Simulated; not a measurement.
# Ni on several prototypes: ranking of structure types by relaxed energy

The task is a ranking of structure types by relaxed energy, for Ni on several prototypes.

Program: the Python package of the program. Level of theory: DFT RPBE, plane waves, PAW. These are calculated values, not measurements.

## (1) The system

Ni Fd-3m: The structure is cubic, space group Fd-3m (No. 227). Conventional cell: a = 4.850 Å, b = 4.850 Å, c = 4.850 Å, α = 90.00°, β = 90.00°, γ = 90.00°. Ni (site symmetry -43m) is surrounded by 4 Ni at 2.10 Å.

Ni Fm-3m: It takes space group Fm-3m (No. 225, cubic). Conventional cell: a = 3.520 Å, b = 3.520 Å, c = 3.520 Å, α = 90.00°, β = 90.00°, γ = 90.00°. Around Ni (site symmetry m-3m) lie 12 Ni at 2.49 Å.

Ni Pm-3m: Symmetry: Pm-3m, No. 221, cubic system. The conventional cell has a = 2.290 Å, b = 2.290 Å, c = 2.290 Å, α = 90.00°, β = 90.00°, γ = 90.00°. Ni (site symmetry m-3m) has 6 Ni at 2.29 Å as nearest neighbours.

The script holds or builds the structure itself.

## (2) Script

The input, ni.py:

```python
'''Relaxed energies of Ni in several structure types.'''

import warnings

import dft
import numpy as np
from tabulate import tabulate


def diamond(first, a):
    return dft.Crystal.diamond(first, a=a)


def fcc(first, a):
    return (
        dft.Lattice.fcc(a)
        .space_group(225)
        .atom(first, [0, 0, 0])
        .primitive()
    )


def sc(A, a):
    return (
        dft.Lattice.cubic(a)
        .space_group(221)
        .atom(A, [0, 0, 0])
    )


def compute(name, crystal):
    calc = (
        crystal.calculation()
        .functional('rpbe')
        .accuracy('medium')
        .scf(algorithm='density_mixing')
        .basis(460)
        .kpoints(spacing=0.3)
        .occupations('fermi_dirac', width=0.05)
        .spin('collinear')
        .stress()
        .band_table()
    )
    calc = calc.relax(force_tolerance=0.01, max_steps=60, cell=True)
    return calc.run()


def volume_per_atom(outcome):
    return abs(np.linalg.det(outcome.lattice.cell_ang)) / len(outcome.lattice.sites)


def pressure_gpa(outcome):
    return float(np.trace(outcome.report['stress_gpa']) / 3)

# starting lattice constants are rough guesses; the relaxation finds the rest
warnings.simplefilter('ignore', dft.DeckWarning)

phases = {}
phases['diamond'] = diamond('Ni', 4.85).moments(Ni=1.5)
phases['fcc'] = fcc('Ni', 3.52).moments(Ni=1.5)
phases['sc'] = sc('Ni', 2.29).moments(Ni=1.5)

done = {}
for name, crystal in phases.items():
    done[name] = compute(name, crystal)
    print(f'{name}: {done[name].report["energy_sigma0_ev"]:.4f} eV, {len(done[name].lattice.sites)} atoms')

energy = {name: o.report['energy_sigma0_ev'] / len(o.lattice.sites) for name, o in done.items()}
lowest = min(energy.values())
rows = [(name, len(o.lattice.sites), 1000 * (energy[name] - lowest), volume_per_atom(o), pressure_gpa(o), abs(o.report['magnetization_mub']) / len(o.lattice.sites)) for name, o in done.items()]
rows.sort(key=lambda row: row[2])
print(tabulate(rows, headers=['phase', 'atoms', 'dE (meV/atom)', 'V (A^3/atom)', 'P (GPa)', 'M (muB/atom)'], floatfmt='.4f', tablefmt='simple'))
```

## (3) The calls as engine input

The engine receives this input (first run):

```yaml
crystal:
  lattice:
    - [0.0, 2.425, 2.425]
    - [2.425, 0.0, 2.425]
    - [2.425, 2.425, 0.0]
  atoms:
    - { symbol: Ni, position: [0.0, 0.0, 0.0] }
    - { symbol: Ni, position: [0.25, 0.25, 0.25] }
accuracy: medium
basis:
  ecutwfc: 460.0
kpoints:
  mp_grid:
    kspacing: 0.3
hamiltonian:
  xc: rpbe
magnetization:
  spin_polarized: true
  per_species:
    Ni: 1.5
scf:
  algorithm: density_mixing
  occupations:
    method: fermi_dirac
    width: 0.05
relax:
  f_tol: 0.01
  max_steps: 60
  cell: {}
output:
  stress: true
  eigenvalues: true
```

## (4) Launch

Command:

```console
python ni.py
```

The log of the run:

```text
diamond: -11687.1914 eV, 2 atoms
fcc: -5844.7372 eV, 1 atoms
sc: -5844.0579 eV, 1 atoms
phase      atoms    dE (meV/atom)    V (A^3/atom)    P (GPa)    M (muB/atom)
-------  -------  ---------------  --------------  ---------  --------------
fcc            1           0.0000         11.1870    -0.0030          0.5888
sc             1         679.3324         13.1168    -0.0326          0.7009
diamond        2        1141.4927         17.1983     0.0005          0.8135
```

Run time: 58 s. Hardware: 1 thread of Arm Neoverse V1, shared host; peak memory 0.43 GiB.

## (5) What changed from run to run

The engine's inputs for the other runs:

Run 2, against run 1:

```diff
@@ -3,3 +3,3 @@
-    - [0.0, 2.425, 2.425]
-    - [2.425, 0.0, 2.425]
-    - [2.425, 2.425, 0.0]
+    bravais: fcc
+    a: 3.52
+  space_group: 225
@@ -8 +8 @@
-    - { symbol: Ni, position: [0.25, 0.25, 0.25] }
+  reduce_to_primitive: true
```

Run 3, against run 1:

```diff
@@ -3,3 +3,3 @@
-    - [0.0, 2.425, 2.425]
-    - [2.425, 0.0, 2.425]
-    - [2.425, 2.425, 0.0]
+    bravais: cubic
+    a: 2.29
+  space_group: 221
@@ -8 +7,0 @@
-    - { symbol: Ni, position: [0.25, 0.25, 0.25] }
```

## (6) The engine's runs

One row for each of the 3 runs:

| run | system | space group at the end | energy from run 2 (meV/atom) | final volume (Å³/atom) | pressure (GPa) | moment (μB/cell) | SCF cycles in all | CPU time (s) |
| --- | --- | --- | --- | --- | --- | --- | --- | --- |
| 1 | Ni (2 atoms) | Fd-3m | 1141.49 | 17.20 | 0.00 | 1.63 | 71 | 29 |
| 2 | Ni (1 atom) | Fm-3m | 0.00 | 11.19 | 0.00 | 0.59 | 46 | 11 |
| 3 | Ni (1 atom) | Pm-3m | 679.33 | 13.12 | -0.03 | 0.70 | 59 | 17 |

Energies are extrapolated to zero smearing width, as in the script. 

## (7) The relaxation of run 1, step by step

Relaxation path:

| step | energy from step 1 (eV/cell) | largest force component (eV/Å) | pressure (GPa) | volume (Å³) |
| --- | --- | --- | --- | --- |
| 1 | 0.0000 | 0.0000 | 23.56 | 28.52 |
| 2 | -0.2849 | 0.0000 | 8.72 | 31.49 |
| 3 | -0.3508 | 0.0000 | 2.18 | 33.54 |
| 4 | -0.3561 | 0.0000 | -0.12 | 34.48 |
| 5 | -0.3561 | 0.0000 | 0.00 | 34.42 |
| 6 | -0.3595 | 0.0000 | -0.06 | 34.42 |
| 7 | -0.3595 | 0.0000 | 0.00 | 34.40 |
| 8 | -0.3594 | 0.0000 | 0.00 | 34.40 |

Step 1 is the start. Steps 6, 8 each repeat the geometry before them on a plane-wave basis chosen anew, so the energy can jump there without any move.

Lengths and angles in the start's conventional setting:

|  | before | after | change |
| --- | --- | --- | --- |
| a (Å) | 4.850 | 5.162 | +6.4 % |
| b (Å) | 4.850 | 5.162 | +6.4 % |
| c (Å) | 4.850 | 5.162 | +6.4 % |
| volume (Å³/atom) | 14.26 | 17.20 | +20.6 % |
| shortest distance (Å) | 2.100 | 2.235 | +6.4 % |
| space group (0.01 Å) | Fd-3m | Fd-3m | same |

The run keeps the 48 symmetry operations of the start, so it could not have lowered the symmetry.

## (8) How the relaxation of run 3 went

The steps of the relaxation:

```
step  E - E(step 1) (eV/cell)  largest force component (eV/Å)  pressure (GPa)  volume (Å³)
   1                   0.0000                          0.0000           13.10        12.01
   2                  -0.0278                          0.0000            6.91        12.47
   3                  -0.0404                          0.0000            0.92        13.02
   4                  -0.0406                          0.0000            0.07        13.11
   5                  -0.0406                          0.0000            0.00        13.12
   6                  -0.0416                          0.0000           -0.03        13.12
```

Step 1 is the start. Step 6 repeats the geometry before it on a plane-wave basis chosen anew for that cell, so its energy need not be comparable with the rows above.

|  | before | after | change |
| --- | --- | --- | --- |
| a (Å) | 2.290 | 2.358 | +3.0 % |
| b (Å) | 2.290 | 2.358 | +3.0 % |
| c (Å) | 2.290 | 2.358 | +3.0 % |
| volume (Å³/atom) | 12.01 | 13.12 | +9.2 % |
| shortest distance (Å) | 2.290 | 2.358 | +3.0 % |
| space group (0.01 Å) | Pm-3m | Pm-3m | same |

The run keeps the 48 symmetry operations of the start, so it could not have lowered the symmetry.

## (9) What came out

```
        quantity           value
   runs compared               3
          lowest   run 2 (Fm-3m)
next above it by  679.3 meV/atom
```

In words: By space group at the end of each run: Fm-3m (+0 meV an atom, 11.2 Å³), Pm-3m (+679 meV an atom, 13.1 Å³) and Fd-3m (+1141 meV an atom, 17.2 Å³). In run 1, over 5 moves the cell grew by 20.6 % in volume, and the space group stayed Fd-3m. In run 3, over 4 moves the cell grew by 9.2 % in volume, and the space group stayed Pm-3m. What to keep in mind:
- For the metals among these cells the mesh is coarse, so their volumes and pressures are rough.
- Pressure is positive in compression.
- The cells are built on prototypes, so they need not be phases found in nature. Rows bear the name of their start, and a relaxation keeps or raises the symmetry. Differences under about 40 meV an atom lie within the error of mesh and functional.
